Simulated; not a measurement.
# InF3: Wannier functions and tight-binding models

Computed with an electronic-structure code (plane waves, PAW, unless a step's input says otherwise).

## (1) Starting point

Symmetry: R-3c, No. 167, trigonal system. The conventional cell has a = 5.297 Å, b = 5.297 Å, c = 14.601 Å, α = 90.00°, β = 90.00°, γ = 120.00°. In (site symmetry -3) has 6 F at 2.08 Å as nearest neighbours. F (site symmetry 2) is surrounded by 2 In at 2.08 Å.

Coordinates:

```cif
data_structure
_symmetry_space_group_name_H-M 'R-3c:H'
_symmetry_Int_Tables_number 167
_cell_length_a 5.2970
_cell_length_b 5.2970
_cell_length_c 14.6009
_cell_angle_alpha 90.000
_cell_angle_beta 90.000
_cell_angle_gamma 120.000
_cell_volume 354.80
loop_
_atom_site_label
_atom_site_type_symbol
_atom_site_symmetry_multiplicity
_atom_site_Wyckoff_symbol
_atom_site_fract_x
_atom_site_fract_y
_atom_site_fract_z
_atom_site_occupancy
In1 In 6 b 0.00000 0.00000 0.50000 1
F1 F 18 e 0.96626 0.66667 0.41667 1
```

Cell and atoms come from an earlier r2SCAN relaxation.

## (2) PBE, anion s p, 4×4×4

File input.yaml:

```yaml
crystal:
  lattice:
    - [2.6485243389, 1.52912624, 4.8669707416]
    - [-2.6485243389, 1.52912624, 4.8669707416]
    - [0.0, -3.05825248, 4.8669707416]
  atoms:
    - { symbol: In, position: [0.0, 0.0, 0.0] }
    - { symbol: In, position: [0.5, 0.5, 0.5] }
    - { symbol: F, position: [0.8829218222, 0.6170781778, 0.25] }
    - { symbol: F, position: [0.25, 0.8829218222, 0.6170781778] }
    - { symbol: F, position: [0.6170781778, 0.25, 0.8829218222] }
    - { symbol: F, position: [0.1170781778, 0.3829218222, 0.75] }
    - { symbol: F, position: [0.75, 0.1170781778, 0.3829218222] }
    - { symbol: F, position: [0.3829218222, 0.75, 0.1170781778] }
kpoints:
  mp_grid: { grid: [4, 4, 4] }
  band_path:
    path:
      - [[0.0, 0.0, 0.0], [0.5, 0.5, 0.5], [0.7675254455027, 0.2324745544973, 0.5]]
      - [[0.5, -0.2324745544973, 0.2324745544973], [0.5, -1.078931658366e-16, -1.874676454447e-18], [0.0, 0.0, 0.0], [0.3662372772486, -0.3662372772486, -1.64401346099e-18]]
      - [[0.6337627227514, -7.442834583031e-17, 0.3662372772486], [0.5, -7.442834583031e-17, 0.5], [0.0, 0.0, 0.0]]
    npoints: 10
hamiltonian:
  xc: pbe
scf:
  occupations: { method: fixed }
  n_extra_bands: 6
output:
  forces: false
  stress: false
  eigenvalues: true
  wannier:
    kmesh: [4, 4, 4]
    projections: [{ species: F, l: s, shell: 2 }, { species: F, l: p, shell: 2 }]
    minimise: true
    write_hr: true
    conv_tol: 1.0e-08
    max_iter: 3000
```

The run is started by

```console
$ dft run input.yaml --threads 4 --pin off --max-ram 5529MiB --backend cpu --events-out ev --progress --plain --runs-dir out
```

What time and memory should one allow on 4 threads of Arm Neoverse V1, shared host?

About 5.8 s, with a peak of 0.45 GiB.
